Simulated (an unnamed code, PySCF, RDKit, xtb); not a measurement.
# C2H4AlBeF: a search for the lowest isomer, part 2 of 2

Task: start from the formula C2H4AlBeF, draw up candidate structures, narrow them down in stages, and characterise the one that lies lowest at 298.15 K.

xtb, the unnamed code and PySCF; isolated molecules. Earlier steps stand in the parts before.

## Step 11: c760a at CCSD(T)/def2-SVP

Input file input.yaml:

```yaml
crystal:
  periodic: [false, false, false]
  atoms:
    - {symbol: C, position_ang: [-1.365078, -1.350917, -2.678703]}
    - {symbol: C, position_ang: [-1.162998, 0.003056, -2.562101]}
    - {symbol: Al, position_ang: [-2.105531, 0.314283, -0.937860]}
    - {symbol: Be, position_ang: [-2.272489, -2.265871, -1.511929]}
    - {symbol: F, position_ang: [-2.475098, 1.594432, 0.075758]}
    - {symbol: H, position_ang: [-2.778674, -3.443382, -1.079064]}
    - {symbol: H, position_ang: [-0.916278, -1.852089, -3.567574]}
    - {symbol: H, position_ang: [-0.591350, 0.610650, -3.286565]}
    - {symbol: H, position_ang: [-2.719033, -1.121561, -0.414555]}
basis:
  gaussian: {orbitals: def2-SVP}
correlation: {method: ccsd_t, frozen_orbitals: {H: 0, C: 1, F: 1, Al: 5, Be: 0}}
```

On the command line:

```sh
$ dft run input.yaml --threads 1 --pin off --max-ram 2610MiB --events-out events.jsonl --progress --plain --runs-dir runs
```

Standard output, cut to the lines that bear on the results:

```text
Warning: RAYON_NUM_THREADS=1 ignored (pool sized by the plan → 1); use --threads N
Functional definition: HF
  name "HF"
[...]
914 factors; integrals over basis functions are off by at most 8.9e-4 eV
[...]
mean field -11805.93203518 eV, -433.8599999447 hartree, gradient 2.9e-6 eV, S^2 0.000000; 0 other end points of the search recorded, 0 dependent functions left out
8 core orbitals not correlated, not the lowest: weight in the atoms' cores, before any rotation towards them, 1.000 or more for the frozen orbitals, at most 0.000 for the correlated occupied ones
reference -11805.93203518 eV, -433.8599999447 hartree; 13, 13 occupied and 68, 68 virtual orbitals, 914 factors
second order -14.90218668 eV of doubles, -0.00000000 eV of singles
cycle   1  -15.35075694 eV  change   -4.5e-1 eV  update   1.0e-1
[...]
cycle  10  -15.89321137 eV  change   -5.3e-6 eV  update   1.1e-5
perturbative correction -0.47157896 eV, -0.0173302072 hartree
Total energy: -11822.29682551 eV, -434.4613948970 hartree
```

Run time: 7.5 s. Hardware: 1 thread of Arm Neoverse V1, shared host.

## Step 12: Free energies and the winner

Energies in kcal/mol from c140a; G adds the thermal terms to the CCSD(T)/def2-SVP + MP2/def2-TZVPP - MP2/def2-SVP energy.

| label | SMILES | spin | PBE-D3(BJ)/def2-SVP | HF/def2-SVP | MP2/def2-SVP | CCSD(T)/def2-SVP + MP2/def2-TZVPP - MP2/def2-SVP | G | share at equilibrium | T1 |
| --- | --- | --- | --- | --- | --- | --- | --- | --- | --- |
| c140a | [BeH]1[CH][CH][AlH][F]1 ‡ | singlet | 0.0 | 0.0 | 0.0 | 0.0 | 0.0 | 52.9 % | 0.013 |
| c569 | [BeH]1[CH][C][AlH2][F]1 ‡ | singlet | 8.9 | 7.3 | 3.2 | 3.0 | 0.1 | 46.8 % | 0.012 |
| c760a | [F][Al]12[H][BeH]1[CH][CH]2 ‡ | singlet | 6.0 | 10.7 | 7.6 | 3.5 | 3.0 | 0.4 % | 0.013 |

‡ marks the bonded skeleton alone, with all bonds drawn single: no Lewis structure was assigned that passes a check against the bond lengths.

Lowest found: c140a, `[BeH]1[CH][CH][AlH][F]1` ‡, a singlet of point group Cs. Bond lengths: C1–C2 1.375 Å, C2–Al3 1.915 Å, C1–Be4 1.757 Å, Al3–F5 1.777 Å, Be4–F5 1.709 Å, C1–H6 1.114 Å, C2–H7 1.107 Å, Al3–H8 1.587 Å, Be4–H9 1.357 Å. Some angles: C1–C2–Al3 106.1°, C2–C1–Be4 121.2°, C2–Al3–F5 101.8°, C1–Be4–F5 101.9°, Al3–F5–Be4 108.9°, C1–C2–H7 123.1°, Al3–C2–H7 130.8°, C2–C1–H6 116.1°, Be4–C1–H6 122.6°, C2–Al3–H8 146.7°.

```xyz
9

C    -0.8409   -1.0019    0.9678
C    -0.9389   -2.1821    0.2699
Al   -0.1139   -1.8644   -1.4289
Be   -0.0723    0.4123    0.2634
F     0.3866   -0.1662   -1.2782
H    -1.2745   -1.0017    1.9934
H    -1.4163   -3.0914    0.6828
H     0.2858   -2.4654   -2.8425
H     0.2599    1.7071    0.4978
```

‡ marks the bonded skeleton alone, with all bonds drawn single: no Lewis structure was assigned that passes a check against the bond lengths.

## Step 13: Density, orbitals and dipole (PBE0/def2-TZVPD)

Input file input.yaml:

```yaml
basis:
  gaussian:
    orbitals: def2-TZVPD
crystal:
  periodic: [false, false, false]
  atoms:
    - {symbol: C, position_ang: [-0.840928, -1.001932, 0.967761]}
    - {symbol: C, position_ang: [-0.938852, -2.182121, 0.269916]}
    - {symbol: Al, position_ang: [-0.113903, -1.864440, -1.428918]}
    - {symbol: Be, position_ang: [-0.072332, 0.412318, 0.263380]}
    - {symbol: F, position_ang: [0.386572, -0.166156, -1.278165]}
    - {symbol: H, position_ang: [-1.274461, -1.001718, 1.993442]}
    - {symbol: H, position_ang: [-1.416285, -3.091390, 0.682843]}
    - {symbol: H, position_ang: [0.285840, -2.465388, -2.842503]}
    - {symbol: H, position_ang: [0.259854, 1.707115, 0.497838]}
output: {forces: true, orbitals: {seedname: orbitals}}
hamiltonian:
  xc: {name: PBE0}
```

On the command line:

```sh
$ dft run input.yaml --threads 1 --pin off --max-ram 2610MiB --events-out events.jsonl --progress --plain --runs-dir runs
```

Standard output, cut to the lines that bear on the results:

```text
Warning: RAYON_NUM_THREADS=1 ignored (pool sized by the plan → 1); use --threads N
Functional definition: PBE0
  name "PBE0"
[...]
1200 factors; their error is unknown
[...]
mean field -11848.39325997 eV, -435.4204211746 hartree, gradient 1.3e-5 eV, S^2 0.000000; 0 other end points of the search recorded, 0 dependent functions left out
[...]
reference -11848.39330518 eV, -435.4204228359 hartree; 21, 21 occupied and 194, 194 virtual orbitals, 1200 factors
[...]
Atom 4 at     0.386572    -0.166156    -1.278165 Å, force    -0.233032    -0.535976     0.131063 eV/Å
Atom 5 at    -1.274461    -1.001718     1.993442 Å, force     0.208079    -0.018106    -0.506963 eV/Å
Atom 6 at    -1.416285    -3.091390     0.682843 Å, force     0.243254     0.502725    -0.178720 eV/Å
Atom 7 at     0.285840    -2.465388    -2.842503 Å, force    -0.063992     0.062000     0.198702 eV/Å
Atom 8 at     0.259854     1.707115     0.497838 Å, force    -0.026281    -0.080038    -0.001029 eV/Å
Dipole moment:    -0.092467    -0.719620    -0.348063 e Å
```

Run time: 13 s. Hardware: 1 thread of Arm Neoverse V1, shared host.

## Step 14: Frequencies after a tight-binding relaxation (GFN2-xTB)

Input file start.xyz:

```xyz
9
c140a
C     -0.840928    -1.001932     0.967761
C     -0.938852    -2.182121     0.269916
Al    -0.113903    -1.864440    -1.428918
Be    -0.072332     0.412318     0.263380
F      0.386572    -0.166156    -1.278165
H     -1.274461    -1.001718     1.993442
H     -1.416285    -3.091390     0.682843
H      0.285840    -2.465388    -2.842503
H      0.259854     1.707115     0.497838
```

On the command line:

```sh
$ xtb start.xyz --gfn 2 --ohess tight
```

Standard output, cut to the lines that bear on the results:

```text
[...]
         ::                     SUMMARY                     ::
         :::::::::::::::::::::::::::::::::::::::::::::::::::::
         :: total energy             -12.839018330428 Eh    ::
         :: gradient norm              0.000109755748 Eh/a0 ::
         :: HOMO-LUMO gap              3.036904832022 eV    ::
         ::.................................................::
         :: SCC energy               -12.960031950534 Eh    ::
         :: -> isotropic ES           -0.009440610033 Eh    ::
         :: -> anisotropic ES          0.006950859701 Eh    ::
         :: -> anisotropic XC         -0.015340920085 Eh    ::
         :: -> dispersion             -0.004658063057 Eh    ::
         :: repulsion energy           0.121013620106 Eh    ::
         :: add. restraining           0.000000000000 Eh    ::
         :: total charge               0.000000000000 e     ::
         :::::::::::::::::::::::::::::::::::::::::::::::::::::
[...]
          | TOTAL ENERGY              -12.839018330453 Eh   |
          | TOTAL ENTHALPY            -12.784506463735 Eh   |
          | TOTAL FREE ENERGY         -12.822215028644 Eh   |
          | GRADIENT NORM               0.000109792939 Eh/α |
[...]
```

## Step 15: Electronic excitations (TD-CAM-B3LYP/def2-SVPD)

An in-house driver calls PySCF's response routines at TD-CAM-B3LYP/def2-SVPD; it has no typed input.

Standard output:

```text
coarse grid: 8424 points
cycle   1  E = -435.2619264144  dE =  2.631e-01  |g| = 5.172e-01  |ddm| = 4.640e+00
cycle   2  E = -435.2597683725  dE =  2.158e-03  |g| = 6.264e-01  |ddm| = 1.279e+00
cycle   3  E = -435.3282836291  dE = -6.852e-02  |g| = 5.518e-02  |ddm| = 5.243e-01
cycle   4  E = -435.3288570819  dE = -5.735e-04  |g| = 3.125e-02  |ddm| = 1.293e-01
cycle   5  E = -435.3291317396  dE = -2.747e-04  |g| = 5.029e-03  |ddm| = 5.089e-02
cycle   6  E = -435.3291405704  dE = -8.831e-06  |g| = 8.910e-04  |ddm| = 1.203e-02
final grid: 78432 points
cycle   7  E = -435.3889624092  dE = -3.079e-05  |g| = 4.340e-03  |ddm| = 4.963e-02
cycle   8  E = -435.3889611089  dE =  1.300e-06  |g| = 5.322e-03  |ddm| = 9.537e-03
cycle   9  E = -435.3889658589  dE = -4.750e-06  |g| = 2.906e-04  |ddm| = 3.804e-03
cycle  10  E = -435.3889658742  dE = -1.532e-08  |g| = 1.524e-04  |ddm| = 6.390e-04
cycle  11  E = -435.3889658806  dE = -6.421e-09  |g| = 3.771e-05  |ddm| = 2.605e-04
cycle  12  E = -435.3889658810  dE = -3.913e-10  |g| = 1.134e-05  |ddm| = 7.412e-05
converged SCF energy = -435.3889658810

Static polarisability (au): isotropic 65.601, principal 50.098 63.605 83.100

Singlet excitations
state   eV       nm        f      main configurations
  1   4.3105    287.6   0.00064   H->L 0.78, H-1->L 0.12
  2   5.3922    229.9   0.00869   H-1->L 0.58, H->L+2 0.24, H-3->L 0.10
  3   5.5115    225.0   0.14384   H-2->L 0.96
  4   5.7846    214.3   0.00285   H->L+2 0.50, H->L 0.14, H-1->L 0.13
  5   6.1713    200.9   0.03886   H->L+1 0.77
  6   6.3153    196.3   0.00937   H-3->L 0.67, H-2->L+1 0.09, H->L+2 0.09
  7   6.5687    188.7   0.07313   H-2->L+1 0.79, H-3->L 0.09
  8   6.6574    186.2   0.03884   H-1->L+2 0.62, H-1->L 0.11

Triplet excitations (Tamm-Dancoff, eV): 3.7203 3.7253 5.0243
```

The roots found:

```
excited state  energy (eV)  strength
            1        4.311    0.0006
            2        5.392    0.0087
            3        5.511    0.1438
            4        5.785    0.0029
            5        6.171    0.0389
            6        6.315    0.0094
            7        6.569    0.0731
            8        6.657    0.0388
```

## Step 16: NMR shieldings (GIAO PBE0/pcSseg-1)

An in-house driver calls PySCF's response routines at GIAO PBE0/pcSseg-1; it has no typed input.

Standard output:

```text
coarse grid: 8424 points
cycle   1  E = -435.2101247311  dE =  2.302e-01  |g| = 5.546e-01  |ddm| = 2.710e+00
cycle   2  E = -435.1600787301  dE =  5.005e-02  |g| = 7.878e-01  |ddm| = 1.002e+00
cycle   3  E = -435.2791883902  dE = -1.191e-01  |g| = 5.068e-02  |ddm| = 5.737e-01
cycle   4  E = -435.2794377849  dE = -2.494e-04  |g| = 3.596e-02  |ddm| = 6.144e-02
cycle   5  E = -435.2797402251  dE = -3.024e-04  |g| = 8.728e-03  |ddm| = 3.382e-02
cycle   6  E = -435.2797595024  dE = -1.928e-05  |g| = 3.429e-03  |ddm| = 1.011e-02
cycle   7  E = -435.2797624204  dE = -2.918e-06  |g| = 4.830e-04  |ddm| = 3.093e-03
final grid: 78432 points
cycle   8  E = -435.3078125586  dE = -3.304e-05  |g| = 5.988e-03  |ddm| = 1.849e-02
cycle   9  E = -435.3078048742  dE =  7.684e-06  |g| = 8.470e-03  |ddm| = 1.201e-02
cycle  10  E = -435.3078214129  dE = -1.654e-05  |g| = 5.155e-04  |ddm| = 6.583e-03
cycle  11  E = -435.3078214424  dE = -2.949e-08  |g| = 2.935e-04  |ddm| = 5.178e-04
cycle  12  E = -435.3078214591  dE = -1.672e-08  |g| = 5.390e-05  |ddm| = 2.299e-04
cycle  13  E = -435.3078214595  dE = -3.832e-10  |g| = 3.519e-05  |ddm| = 6.832e-05
cycle  14  E = -435.3078214598  dE = -3.349e-10  |g| = 3.823e-06  |ddm| = 2.900e-05
converged SCF energy = -435.3078214598

GIAO shielding tensors (ppm)
atom      isotropic    diamagn.    paramagn.     s11        s22        s33       span
  0 C      -26.440     259.726    -286.165   -174.075    -88.967    183.724    357.799
  1 C       26.835     257.515    -230.680    -82.740      1.091    162.154    244.894
  2 Al     387.992     794.791    -406.799    246.198    343.609    574.171    327.973
  3 Be      92.849     143.369     -50.520     70.028     83.889    124.630     54.602
  4 F      343.859     472.752    -128.892    262.699    306.405    462.475    199.776
  5 H       22.049      30.406      -8.356     16.535     24.484     25.129      8.593
  6 H       23.827      29.312      -5.485     22.002     24.360     25.119      3.117
  7 H       26.101      27.221      -1.120     23.022     23.691     31.590      8.568
  8 H       27.413      28.580      -1.167     25.638     26.303     30.299      4.661
```

Isotropic shieldings (absolute, not shifts):

```csv
atoms,shielding (ppm)
C1,-26.4
C2,26.8
Al3,388.0
Be4,92.8
F5,343.9
H6,22.05
H7,23.83
H8,26.10
H9,27.41
```

## Step 17: The cation at the same geometry (PBE0/def2-TZVPD)

Changes to input.yaml since step 13:

```diff
@@ -1,4 +1 @@
-basis:
-  gaussian:
-    orbitals: def2-TZVPD
 crystal:
@@ -15,4 +12,10 @@
     - {symbol: H, position_ang: [0.259854, 1.707115, 0.497838]}
-output: {forces: true, orbitals: {seedname: orbitals}}
+basis:
+  gaussian:
+    orbitals: def2-TZVPD
 hamiltonian:
   xc: {name: PBE0}
+magnetization:
+  spin_polarized: true
+  initial_magnetization: 1
+total_charge: 1
```

On the command line:

```sh
$ dft run input.yaml --threads 1 --pin off --max-ram 2610MiB --events-out events.jsonl --progress --plain --runs-dir runs
```

Standard output, cut to the lines that bear on the results:

```text
Warning: RAYON_NUM_THREADS=1 ignored (pool sized by the plan → 1); use --threads N
[... 2 set-up lines as earlier in the session ...]
[...]
1200 factors; their error is unknown
[...]
mean field -11838.97894923 eV, -435.0744516361 hartree, gradient 1.3e-5 eV, S^2 0.758406; 2 other end points of the search recorded, 0 dependent functions left out
reference -11838.97898943 eV, -435.0744531135 hartree; 21, 20 occupied and 194, 195 virtual orbitals, 1200 factors
Total energy: -11838.97898943 eV, -435.0744531135 hartree
```

It took 26 s on 1 thread of Arm Neoverse V1, shared host; peak memory 0.59 GiB.

Difference from the parent: 9.41 eV.

## Step 18: The anion at the same geometry (PBE0/def2-TZVPD)

Input file input.yaml:

```yaml
crystal:
  periodic: [false, false, false]
  atoms:
    - symbol: C
      position_ang: [-0.840928, -1.001932, 0.967761]
    - symbol: C
      position_ang: [-0.938852, -2.182121, 0.269916]
    - symbol: Al
      position_ang: [-0.113903, -1.864440, -1.428918]
    - symbol: Be
      position_ang: [-0.072332, 0.412318, 0.263380]
    - symbol: F
      position_ang: [0.386572, -0.166156, -1.278165]
    - symbol: H
      position_ang: [-1.274461, -1.001718, 1.993442]
    - symbol: H
      position_ang: [-1.416285, -3.091390, 0.682843]
    - symbol: H
      position_ang: [0.285840, -2.465388, -2.842503]
    - symbol: H
      position_ang: [0.259854, 1.707115, 0.497838]
basis:
  gaussian:
    orbitals: def2-TZVPD
total_charge: -1
magnetization:
  spin_polarized: true
  initial_magnetization: 1
hamiltonian:
  xc: pbe0
scf:
  lower_state_search: "off"
```

On the command line:

```sh
$ dft run input.yaml --threads 1 --pin off --max-ram 2610MiB --events-out events.jsonl --progress --plain --runs-dir runs
```

Standard output, cut to the lines that bear on the results:

```text
Warning: RAYON_NUM_THREADS=1 ignored (pool sized by the plan → 1); use --threads N
[... 2 set-up lines as earlier in the session ...]
[...]
1200 factors; their error is unknown
[...]
mean field -11848.83019017 eV, -435.4364780633 hartree, gradient 4.4e-6 eV, S^2 0.764477; 0 other end points of the search recorded, 0 dependent functions left out
reference -11848.83024540 eV, -435.4364800928 hartree; 22, 21 occupied and 193, 194 virtual orbitals, 1200 factors
Total energy: -11848.83024540 eV, -435.4364800928 hartree
Checks for a lower state left out: stability, starts, cluster_reference, orbital_swaps, neighbouring_geometries, increment
```

It took 11 s on 1 thread of Arm Neoverse V1, shared host; peak memory 0.53 GiB.

Parent less the species with the added electron: 0.44 eV.

## Step 19: The triplet at the same geometry (PBE0/def2-TZVPD)

Input file input.yaml:

```yaml
basis:
  gaussian:
    orbitals: def2-TZVPD
crystal:
  periodic: [false, false, false]
  atoms:
    - {symbol: C, position_ang: [-0.840928, -1.001932, 0.967761]}
    - {symbol: C, position_ang: [-0.938852, -2.182121, 0.269916]}
    - {symbol: Al, position_ang: [-0.113903, -1.864440, -1.428918]}
    - {symbol: Be, position_ang: [-0.072332, 0.412318, 0.263380]}
    - {symbol: F, position_ang: [0.386572, -0.166156, -1.278165]}
    - {symbol: H, position_ang: [-1.274461, -1.001718, 1.993442]}
    - {symbol: H, position_ang: [-1.416285, -3.091390, 0.682843]}
    - {symbol: H, position_ang: [0.285840, -2.465388, -2.842503]}
    - {symbol: H, position_ang: [0.259854, 1.707115, 0.497838]}
magnetization:
  spin_polarized: true
  initial_magnetization: 2
hamiltonian:
  xc: pbe0
```

On the command line:

```sh
$ dft run input.yaml --threads 1 --pin off --max-ram 2610MiB --events-out events.jsonl --progress --plain --runs-dir runs
```

Standard output, cut to the lines that bear on the results:

```text
Warning: RAYON_NUM_THREADS=1 ignored (pool sized by the plan → 1); use --threads N
[... 2 set-up lines as earlier in the session ...]
[...]
1200 factors; their error is unknown
[...]
mean field -11844.84112443 eV, -435.2898826011 hartree, gradient 6.4e-6 eV, S^2 2.010023; 4 other end points of the search recorded, 0 dependent functions left out
reference -11844.84117109 eV, -435.2898843160 hartree; 22, 20 occupied and 193, 195 virtual orbitals, 1200 factors
Total energy: -11844.84117109 eV, -435.2898843160 hartree
```

Wall time 82 s (1 thread of Arm Neoverse V1, shared host); peak memory 0.83 GiB.

It lies 3.55 eV above the singlet.

## Step 20: Stability of the closed-shell solution (PBE0/def2-SVP)

Input file calc.py:

```python
# C2H4AlBeF
from pyscf import gto, dft

system = gto.Mole()
system.atom = [
    ('C', (-0.840928, -1.001932, 0.967761)),
    ('C', (-0.938852, -2.182121, 0.269916)),
    ('Al', (-0.113903, -1.864440, -1.428918)),
    ('Be', (-0.072332, 0.412318, 0.263380)),
    ('F', (0.386572, -0.166156, -1.278165)),
    ('H', (-1.274461, -1.001718, 1.993442)),
    ('H', (-1.416285, -3.091390, 0.682843)),
    ('H', (0.285840, -2.465388, -2.842503)),
    ('H', (0.259854, 1.707115, 0.497838)),
]
system.verbose = 3
system.max_memory = 1860
system.basis = 'def2-svp'
system.build()

mf = dft.RKS(system)
mf.xc = 'pbe0'
mf = mf.density_fit(auxbasis='def2-universal-jkfit')
mf.max_cycle = 100
mf.grids.level = 3
mf.kernel()
if not mf.converged:
    mf = mf.newton().run(mf.mo_coeff, mf.mo_occ)

energy = mf.e_tot
print('E = %.10f Eh' % energy)
mo_i, mo_e, stable_i, stable_e = mf.stability(internal=True, external=True, return_status=True)
print('stable: internal', stable_i, 'external', stable_e)
```

On the command line:

```sh
$ OMP_NUM_THREADS=1 python calc.py
```

Standard output:

```text
converged SCF energy = -435.112804276887
E = -435.1128042769 Eh
<class 'pyscf.df.df_jk.DFRKS'> wavefunction is stable in the internal stability analysis
<class 'pyscf.df.df_jk.DFRKS'> wavefunction is stable in the real -> complex stability analysis
<class 'pyscf.df.df_jk.DFRKS'> wavefunction is stable in the RHF/RKS -> UHF/UKS stability analysis
stable: internal True external True
```

## Step 21: What came out

The summary covers parts 1 to 2.

| quantity | value |
| --- | --- |
| lowest structure found | [BeH]1[CH][CH][AlH][F]1 ‡, singlet, Cs |
| next finalist | [BeH]1[CH][C][AlH2][F]1 ‡, singlet, 0.1 kcal/mol higher in G |
| share at equilibrium, among the finalists | 52.9 % |
| funnel | 55 starts, 43 minima at GFN2-xTB, 11 screening runs, 5 relaxed, 3 ranked |
| harmonic wavenumbers, lowest and highest (PBE-D3(BJ)/def2-SVP) | 124 and 3050 cm⁻¹ |
| rotational constants, same geometry | 0.191, 0.1667, 0.08903 cm⁻¹ |
| dipole moment (PBE0/def2-TZVPD) | 3.87 D |
| HOMO energy (PBE0/def2-TZVPD) | -7.39 eV |
| LUMO energy (PBE0/def2-TZVPD) | -1.96 eV |
| HOMO–LUMO gap (PBE0/def2-TZVPD) | 5.43 eV |
| lowest excitation (TD-CAM-B3LYP/def2-SVPD) | 4.31 eV (f = 0.001) |
| strongest of the states computed, same level | 5.51 eV (f = 0.144) |
| lowest triplet excitation, same level, Tamm-Dancoff | 3.72 eV |
| vertical ionisation energy | 9.41 eV |
| vertical electron affinity | 0.44 eV |
| vertical triplet less singlet | +3.55 eV |

In words: The search ends on `[BeH]1[CH][CH][AlH][F]1` ‡. Its margin of 0.1 kcal/mol is inside the likely error of CCSD(T)/def2-SVP + MP2/def2-TZVPP - MP2/def2-SVP with harmonic terms (about 1.5 kcal/mol), so the order of the first two is not settled. PBE-D3(BJ)/def2-SVP, HF/def2-SVP and MP2/def2-SVP already put its bonding pattern lowest among the structures in one piece. The search is not exhaustive (a finite list of starts, one conformer a finalist), so a lower isomer can't be ruled out. Patterns outside the rules of the enumeration were met only by chance.

‡ marks the bonded skeleton alone, with all bonds drawn single: no Lewis structure was assigned that passes a check against the bond lengths.
